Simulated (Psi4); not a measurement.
**HfH4O4 (SMILES O[Hf](O)(O)O): a chain of runs**

Aim: a geometry optimisation (BP86/def2-SVP), then vibrational wavenumbers of HfH4O4. 

Program for the calculation: Psi4 1.11.

**1. The molecule**

HfH4O4 has 9 atoms, charge 0, and is taken as a singlet. SMILES: `O[Hf](O)(O)O`. Geometry: relaxed at PBE0-D4/def2-TZVP. This is one conformer, not always the lowest. The run starts from this shape.

Bond lengths: O1–Hf2 1.935 Å, Hf2–O3 1.935 Å, Hf2–O4 1.935 Å, Hf2–O5 1.935 Å, O1–H6 0.951 Å, O3–H7 0.951 Å, O4–H8 0.951 Å, O5–H9 0.951 Å. Angles: O1–Hf2–O3 109.7°, O1–Hf2–O4 109.3°, O1–Hf2–O5 109.3°, O3–Hf2–O4 109.3°, O3–Hf2–O5 109.3°, O4–Hf2–O5 109.7°, Hf2–O1–H6 155.7°, Hf2–O3–H7 155.6°, Hf2–O4–H8 155.7°, Hf2–O5–H9 155.6°.

**2. A geometry optimisation at BP86/def2-SVP (density fitting, core potential) (run 1)**

h4hfo4.dat

```
memory 1600 mb

molecule {
  0 1
  O     -0.465480     0.093230     1.875660
  Hf    -0.000030    -0.000030    -0.000040
  O      1.882280     0.386640    -0.225910
  O     -0.373310    -1.778130    -0.665360
  O     -1.043620     1.298150    -0.984570
  H     -0.650000    -0.255480     2.740830
  H      2.637200     0.928630    -0.427210
  H     -0.213580    -2.562040    -1.179310
  H     -1.773460     1.889040    -1.134080
}

set {
  basis        def2-SVP
  geom_maxiter 60
}

e_tot, wfn = opt('bp86', return_wfn=True)
```

Run with:

```bash
$ psi4 -n 1 h4hfo4.dat h4hfo4.out
```

h4hfo4.out:

```text
[...]
    !!!  WARNING: ECP capability is in beta. Please check occupations closely.  !!!
[...]
  Running in c1 symmetry.
[...]
  Nuclear repulsion =  209.799067165446104
[...]
  Multiplicity = 1
[...]
  Nalpha       = 24
  Nbeta        = 24
[...]
    Number of basis functions: 108
[...]
   @DF-RKS iter   1:  -350.53253751296717   -2.75625e-01   1.43342e-02 DIIS/ADIIS
[...]
    !!!  WARNING: ECP capability is in beta. Please check occupations closely.  !!!
[...]
   @DF-RKS iter   7:  -351.43603588633505   -7.27596e-12   1.55496e-09 DIIS
[...]
    Orbital Energies [Eh]
    ---------------------
    Doubly Occupied:
       1A    -18.752241     2A    -18.752118     3A    -18.752101
       4A    -18.752087     5A     -2.334502     6A     -1.227119
       7A     -1.227111     8A     -1.227098     9A     -0.847437
      10A     -0.835020    11A     -0.835014    12A     -0.834990
      13A     -0.442189    14A     -0.422964    15A     -0.422939
      16A     -0.422906    17A     -0.285890    18A     -0.285884
      19A     -0.262698    20A     -0.262654    21A     -0.262632
      22A     -0.240738    23A     -0.240725    24A     -0.240719
[...]
  @DF-RKS Final Energy:  -351.43603588633505
   => Energetics <=
    Nuclear Repulsion Energy =            208.3120178936798652
    One-Electron Energy =                -913.1713509283229087
    Two-Electron Energy =                 395.3903664398173987
    DFT Exchange-Correlation Energy =     -41.9670692915094321
    Empirical Dispersion Energy =           0.0000000000000000
    VV10 Nonlocal Energy =                  0.0000000000000000
    Total Energy =                       -351.4360358863350484
[...]
 Multipole Moments:
 ------------------------------------------------------------------------------------
     Multipole            Electronic (a.u.)      Nuclear  (a.u.)        Total (a.u.)
 ------------------------------------------------------------------------------------
 L = 1.  Multiply by 2.5417464519 to convert [e a0] to [Debye]
 Dipole X            :          0.0084886           -0.0092226           -0.0007341
 Dipole Y            :          0.0048090           -0.0036150            0.0011940
 Dipole Z            :          0.0029736           -0.0031998           -0.0002262
 Magnitude           :                                                    0.0014198
[...]
  -Total Gradient:
     Atom            X                  Y                   Z
    ------   -----------------  -----------------  -----------------
       1        0.000111852505     0.000030152488    -0.000247590862
       2       -0.000046432359    -0.000044724748     0.000018312899
       3       -0.000228023007    -0.000088720851     0.000083081248
       4       -0.000069361193     0.000271349885     0.000020584860
       5        0.000118287277     0.000169146755    -0.000024053175
       6       -0.000005936279     0.000000513608     0.000007915828
       7        0.000022732827     0.000010540683    -0.000005333810
       8        0.000002496675     0.000019691567     0.000010271249
       9       -0.000022152391     0.000027580217    -0.000014595610
[...]
    Final optimized geometry and variables:
    Molecular point group: c1
    Full point group: C1
    Geometry (in Angstrom), charge = 0, multiplicity = 1:
    O           -0.416964117066    -0.080526958268     1.895861810972
    HF           0.000051811468     0.000032205054     0.000017183736
    O            1.844638980185     0.563821248174    -0.234590239883
    O           -0.245889996558    -1.756878415998    -0.791875957066
    O           -1.182261159755     1.273145694223    -0.869544099949
    H           -0.626099534471    -0.119771273253     2.836151041095
    H            2.759870417496     0.843544489171    -0.351021474519
    H           -0.367903599421    -2.628716289711    -1.184777012458
    H           -1.767559071608     1.906151112581    -1.301064120534
    Psi4 run time: 0:02:56.13
[...]
```

The script printed:

```text
Optimizer: Optimization complete!
```

Run time: 3 min. Hardware: 1 thread of Intel Xeon 6975P-C (Granite Rapids), shared host; peak memory 0.81 GiB.

The path in brief:

| step | energy from the first frame kept (eV) | largest force (eV/Å) |
| --- | --- | --- |
| 0 | 0.0000 | 0.8506 |
| 2 | -0.0420 | 0.0772 |
| 4 | -0.0463 | 0.0561 |
| 6 | -0.0478 | 0.0271 |
| 8 | -0.0530 | 0.0179 |
| 10 | -0.0552 | 0.0174 |
| 12 | -0.0525 | 0.0342 |
| 14 | -0.0542 | 0.0310 |
| 16 | -0.0545 | 0.0395 |
| 18 | -0.0539 | 0.0725 |
| 20 | -0.0538 | 0.0346 |
| 22 | -0.0526 | 0.0203 |
| 24 | -0.0537 | 0.0255 |
| 26 | -0.0538 | 0.0197 |
| 28 | -0.0533 | 0.0144 |

After the run. Bond lengths: O1–Hf2 1.943 Å, Hf2–O3 1.943 Å, Hf2–O4 1.943 Å, Hf2–O5 1.943 Å, O1–H6 0.964 Å, O3–H7 0.964 Å, O4–H8 0.964 Å, O5–H9 0.964 Å. Angles: O1–Hf2–O3 109.5°, O1–Hf2–O4 109.5°, O1–Hf2–O5 109.5°, O3–Hf2–O4 109.5°, O3–Hf2–O5 109.5°, O4–Hf2–O5 109.5°, Hf2–O1–H6 179.9°, Hf2–O3–H7 180.0°, Hf2–O4–H8 180.0°, Hf2–O5–H9 179.9°.

**3. The harmonic vibrations at BP86/def2-SVP (density fitting, core potential) (run 2)**

calc.dat

```
memory 1.6 GB

molecule system {
  0 1
  O     -0.416994    -0.080555     1.895822
  Hf     0.000022     0.000004    -0.000023
  O      1.844609     0.563793    -0.234630
  O     -0.245920    -1.756907    -0.791916
  O     -1.182291     1.273117    -0.869584
  H     -0.626129    -0.119800     2.836111
  H      2.759841     0.843516    -0.351061
  H     -0.367933    -2.628745    -1.184817
  H     -1.767589     1.906123    -1.301104
}

set basis def2-SVP
set t 298.15
set rotational_symmetry_number 12

freq('bp86')
```

Run with:

```bash
$ psi4 calc.dat calc.out -n 1
```

calc.out, shortened:

```text
[...]
  Running in c1 symmetry.
[...]
  Nuclear repulsion =  208.312013640163656
[...]
  Multiplicity = 1
[...]
  Nalpha       = 24
  Nbeta        = 24
[...]
    Number of basis functions: 108
[...]
   @DF-RKS iter   1:  -350.54424551646582   -2.85704e-01   1.42349e-02 ADIIS/DIIS
[...]
   @DF-RKS iter  12:  -351.43606037734571    2.27374e-13   8.83465e-09 DIIS
[...]
  @DF-RKS Final Energy:  -351.43606037734571
   => Energetics <=
    Nuclear Repulsion Energy =            208.3115535938019320
    One-Electron Energy =                -913.1704556763543223
    Two-Electron Energy =                 395.3898941348257949
    DFT Exchange-Correlation Energy =     -41.9670524296191090
    Empirical Dispersion Energy =           0.0000000000000000
    VV10 Nonlocal Energy =                  0.0000000000000000
    Total Energy =                       -351.4360603773457115
[...]
 Multipole Moments:
[...]
  -Total Gradient:
     Atom            X                  Y                   Z
    ------   -----------------  -----------------  -----------------
       1        0.000005311848     0.000046343966     0.000233616450
       2       -0.000042054341    -0.000061680669     0.000021881668
       3       -0.000091523410    -0.000069997627     0.000148644775
       4       -0.000153986900    -0.000468654083    -0.000124105776
       5        0.000671610136    -0.000703523301     0.000311664659
       6       -0.000005732315    -0.000002190985     0.000005451080
       7        0.000022251573     0.000011153188    -0.000006453160
       8        0.000101403942     0.000727465780     0.000329445594
       9       -0.000540725111     0.000591110069    -0.000402750734
[...]
  ==> Harmonic Vibrational Analysis <==
[...]
  Freq [cm^-1]                600.2609i           490.1775i           365.5874i
[...]
  IR activ [km/mol]            47.8972             72.3013             26.3725
[...]
  Freq [cm^-1]                277.1945i           250.9069i           214.8938i
[...]
  IR activ [km/mol]            134.3688            105.2239            154.4651
[...]
  Freq [cm^-1]                 236.2898            304.9246            417.9777
[...]
  IR activ [km/mol]            203.2315            93.1191             132.8115
[...]
  Freq [cm^-1]                 488.3729            597.3860            638.2233
[...]
  Freq [cm^-1]                 755.5292            815.5442           3888.7979
[...]
  Freq [cm^-1]                3893.7885           3899.2563           3906.8978
[...]
```

Standard output:

```text
Warning: thermodynamics relations excluded imaginary frequencies: ['600.2609i' '490.1775i' '365.5874i' '277.1945i' '250.9069i' '214.8938i'
 '30.2325i']
Warning: used thermodynamics relations inappropriate for low-frequency modes: ['147.7916' '191.9316' '236.2898' '304.9246' '417.9777' '488.3729'
 '597.3860']
```

Run time: 7.4 min. Hardware: 1 thread of Intel Xeon 6975P-C (Granite Rapids), shared host; peak memory 0.8 GiB.

**4. Results**

```
                                         quantity                  value
    run 1, BP86/def2-SVP: total energy at the end          -351.43604 Eh
              run 1, BP86/def2-SVP: dipole moment                 0.00 D
                run 1, BP86/def2-SVP: HOMO energy               -6.55 eV
                run 1, BP86/def2-SVP: LUMO energy               -0.26 eV
              run 1, BP86/def2-SVP: HOMO–LUMO gap                6.29 eV
 run 2, BP86/def2-SVP: lowest harmonic wavenumber  600i cm⁻¹ (imaginary)
run 2, BP86/def2-SVP: highest harmonic wavenumber              3907 cm⁻¹
```

**Reading.** The optimisation (run 1, BP86/def2-SVP) took 29 steps and changed the energy by -0.053 eV. 7 modes are imaginary (lowest 600i cm⁻¹): a higher-order saddle point, unless the integration grid spoils the Hessian.
